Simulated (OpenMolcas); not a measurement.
**GeH3F (SMILES [F][GeH3]): a chain of runs**

Wanted: the energy (HF/ANO-RCC-MB), then the energy (CASSCF(2,2)/ANO-RCC-VDZ), then the energy (CASPT2(2,2)/ANO-RCC-VDZ) of GeH3F. 

Program for the calculation: OpenMolcas 26.06.

### Step 1. The structure to begin with

GeH3F has 5 atoms, charge 0, and is taken as a singlet. SMILES: `[F][GeH3]`. The coordinates come from a PBE0-D4/def2-TZVP relaxation.

Bond lengths: F1–Ge2 1.742 Å, Ge2–H3 1.533 Å, Ge2–H4 1.533 Å, Ge2–H5 1.533 Å. Angles: F1–Ge2–H3 106.2°, F1–Ge2–H4 106.2°, F1–Ge2–H5 106.3°, H3–Ge2–H4 112.5°, H3–Ge2–H5 112.5°, H4–Ge2–H5 112.5°.

### Step 2. A single-point energy at HF/ANO-RCC-MB (DKH2) (run 1)

Input file step1.input:

```
&GATEWAY
 Coord
 5
 angstrom
 F       -1.046500       0.474300       1.162200
 Ge       0.068200      -0.041600      -0.072800
 H        1.331000      -0.512000       0.658600
 H       -0.627800      -1.178000      -0.831200
 H        0.325100       1.183600      -0.958100
 Basis=ANO-RCC-MB
 Group=NoSym

&SEWARD

&SCF
 PrOrbitals=1 1
```

Started as:

```bash
$ export MOLCAS_MEM=1860
$ pymolcas step1.input > step1.log
```

The log of the run (excerpt; [...] marks lines left out):

```text
--- Start Module: gateway ---
[...]
--- Stop Module: gateway /rc=_RC_ALL_IS_WELL_ ---
--- Start Module: seward ---
[...]
      Basis functions           26
--- Stop Module: seward /rc=_RC_ALL_IS_WELL_ ---
[...]
--- Start Module: scf ---
[...]
       Convergence after   8 Iterations
[...]
::    Total SCF energy                              -2198.2209582517
[...]
      Total spin, S                                     0.0000000000
[...]
      Total electronic charge=   44.000000
      Total            charge=   -0.000000
[...]
      Dipole Moment (debye):
      Origin of the operator (angstrom)=   -0.1439    0.0565    0.1622
                   X=  1.5379E+00               Y= -7.1137E-01               Z= -1.7042E+00           Total=  2.4033E+00
      Quadrupole Moment (debye*angstrom):
[...]
--- Stop Module: scf /rc=_RC_ALL_IS_WELL_ ---
[...]
```

Wall time 4.5 s (1 thread of AMD EPYC 7R43 (Zen 3), shared host); peak memory 0.41 GiB.

### Step 3. A single-point energy at CASSCF(2,2)/ANO-RCC-VDZ (DKH2, RICD fitting) (run 2)

Input file step2.input:

```
&GATEWAY
 COORD
 5
 angstrom
 F       -1.046500       0.474300       1.162200
 Ge       0.068200      -0.041600      -0.072800
 H        1.331000      -0.512000       0.658600
 H       -0.627800      -1.178000      -0.831200
 H        0.325100       1.183600      -0.958100
 BASIS = ANO-RCC-MB
 GROUP = NoSym

&SEWARD

&RASSCF
 FILEORB = $CurrDir/step1.ScfOrb
 ALTER = 1
 1 23 25
 SPIN = 1
 NACTEL = 2 0 0
 INACTIVE = 21
 RAS2 = 2
 ORBLISTING = Nothing
>>> COPY $Project.RunFile RUNFIL1
>>> COPY $Project.RasOrb INPORB

&GATEWAY
 COORD
 5
 angstrom
 F       -1.046500       0.474300       1.162200
 Ge       0.068200      -0.041600      -0.072800
 H        1.331000      -0.512000       0.658600
 H       -0.627800      -1.178000      -0.831200
 H        0.325100       1.183600      -0.958100
 BASIS = ANO-RCC-VDZ
 GROUP = NoSym
 RICD

&SEWARD
>>> COPY $Project.RunFile RUNFIL2

&EXPBAS

&RASSCF
 FILEORB = $Project.ExpOrb
 SPIN = 1
 NACTEL = 2 0 0
 INACTIVE = 21
 RAS2 = 2
 ORBLISTING = Nothing
```

Started as:

```bash
$ export MOLCAS_MEM=1860
$ pymolcas step2.input > step2.log
```

The log of the run (excerpt; [...] marks lines left out):

```text
--- Start Module: gateway ---
[...]
--- Stop Module: gateway /rc=_RC_ALL_IS_WELL_ ---
[...]
      Basis functions           26
[...]
      Number of active orbitals                  2
[...]
      Spin quantum number                      0.0
[...]
      Active orbitals                            2
[...]
      Number of CSFs                             3
[...]
      Number of root(s) required                 1
[...]
      Convergence after 11 iterations
[...]
      printout of CI-coefficients larger than  0.05 for root  1
      energy=   -2198.235402
      conf/sym  11     Coeff  Weight
             1  20   0.99327 0.98658
             3  02  -0.11583 0.01342
      Natural orbitals and occupation numbers for root  1
      sym 1:   1.973168   0.026832
      ************************************************************************************************************************
      *                                                    Final results                                                     *
[...]
::    RASSCF root number  1 Total energy:  -2198.23540240
[...]
      Basis functions           37
[...]
--- Start Module: expbas ---
[...]
--- Stop Module: expbas /rc=_RC_ALL_IS_WELL_ ---
--- Start Module: rasscf ---
[...]
      Convergence after 12 iterations
[...]
      Natural orbitals and occupation numbers for root  1
      sym 1:   1.973865   0.026135
      ************************************************************************************************************************
      *                                                    Final results                                                     *
[...]
::    RASSCF root number  1 Total energy:  -2198.31897583
[...]
      Total electronic charge=   44.000000
      Total            charge=   -0.000000
[...]
      Dipole Moment (debye):
      Origin of the operator (angstrom)=   -0.1439    0.0565    0.1622
                   X=  2.2783E+00               Y= -1.0463E+00               Z= -2.3820E+00           Total=  3.4582E+00
      Quadrupole Moment (debye*angstrom):
[...]
--- Stop Module: rasscf /rc=_RC_ALL_IS_WELL_ ---
[...]
```

It took 12 s on 1 thread of AMD EPYC 7R43 (Zen 3), shared host; peak memory 0.41 GiB.

### Step 4. The energy at CASPT2(2,2)/ANO-RCC-VDZ (DKH2, RICD fitting, ipea shift 0.25 Eh, pt2 variant SS) (run 3)

Input file step3.input:

```
* FGeH3 CASPT2
&gateway
coord
5
angstrom
F       -1.046500       0.474300       1.162200
Ge       0.068200      -0.041600      -0.072800
H        1.331000      -0.512000       0.658600
H       -0.627800      -1.178000      -0.831200
H        0.325100       1.183600      -0.958100
basis
ANO-RCC-VDZ
group
NoSym
ricd
&seward
&rasscf
fileorb
$CurrDir/step2.RasOrb
spin
1
nactel
2 0 0
inactive
21
ras2
2
orblisting
Nothing
&caspt2
imaginary
0.2
```

Started as:

```bash
$ export MOLCAS_MEM=1860
$ pymolcas step3.input > step3.log
```

The log of the run (excerpt; [...] marks lines left out):

```text
--- Start Module: gateway ---
[...]
--- Stop Module: gateway /rc=_RC_ALL_IS_WELL_ ---
[...]
      Basis functions           37
[...]
--- Start Module: rasscf ---
[...]
      Number of active orbitals                  2
[...]
      Spin quantum number                      0.0
[...]
      Active orbitals                            2
[...]
      Number of CSFs                             3
[...]
      Number of root(s) required                 1
[...]
      Convergence after  4 iterations
[...]
      printout of CI-coefficients larger than  0.05 for root  1
      energy=   -2198.318976
      conf/sym  11     Coeff  Weight
             1  20   0.99344 0.98693
             3  02  -0.11431 0.01307
      Natural orbitals and occupation numbers for root  1
      sym 1:   1.973865   0.026135
      ************************************************************************************************************************
      *                                                    Final results                                                     *
[...]
::    RASSCF root number  1 Total energy:  -2198.31897583
[...]
      Total electronic charge=   44.000000
      Total            charge=   -0.000000
[...]
      Dipole Moment (debye):
      Origin of the operator (angstrom)=   -0.1439    0.0565    0.1622
                   X=  2.2783E+00               Y= -1.0463E+00               Z= -2.3820E+00           Total=  3.4582E+00
      Quadrupole Moment (debye*angstrom):
[...]
--- Stop Module: rasscf /rc=_RC_ALL_IS_WELL_ ---
[...]
--- Start Module: caspt2 ---
[...]
      E2 (Variational):          -0.1657010167
      Total energy:           -2198.4846768452
[...]
      Reference weight:           0.94202
[...]
::    CASPT2 Root  1     Total energy:  -2198.48467685
[...]
--- Stop Module: caspt2 /rc=_RC_ALL_IS_WELL_ ---
[...]
```

Wall time 7.5 s (1 thread of AMD EPYC 7R43 (Zen 3), shared host); peak memory 0.24 GiB.

### Step 5. Outcome

| quantity | value |
| --- | --- |
| run 1, HF/ANO-RCC-MB: total energy | -2198.22096 Eh |
| run 1, HF/ANO-RCC-MB: dipole moment | 2.40 D |
| run 1, HF/ANO-RCC-MB: HOMO energy | -13.66 eV |
| run 1, HF/ANO-RCC-MB: LUMO energy | 5.23 eV |
| run 1, HF/ANO-RCC-MB: HOMO–LUMO gap | 18.90 eV |
| run 2, CASSCF(2,2)/ANO-RCC-VDZ: total energy | -2198.31898 Eh |
| run 2, CASSCF(2,2)/ANO-RCC-VDZ: dipole moment (CASSCF density) | 3.46 D |
| run 3, CASPT2(2,2)/ANO-RCC-VDZ: total energy | -2198.48468 Eh |
| run 3, CASPT2(2,2)/ANO-RCC-VDZ: dipole moment (CASSCF density) | 3.46 D |

What this shows: Mulliken charges (run 2, CASSCF(2,2)/ANO-RCC-VDZ) run from -0.64 on F1 to +0.92 on Ge2. Mulliken charges (run 3, CASPT2(2,2)/ANO-RCC-VDZ) of the CASSCF density run from -0.64 on F1 to +0.92 on Ge2.
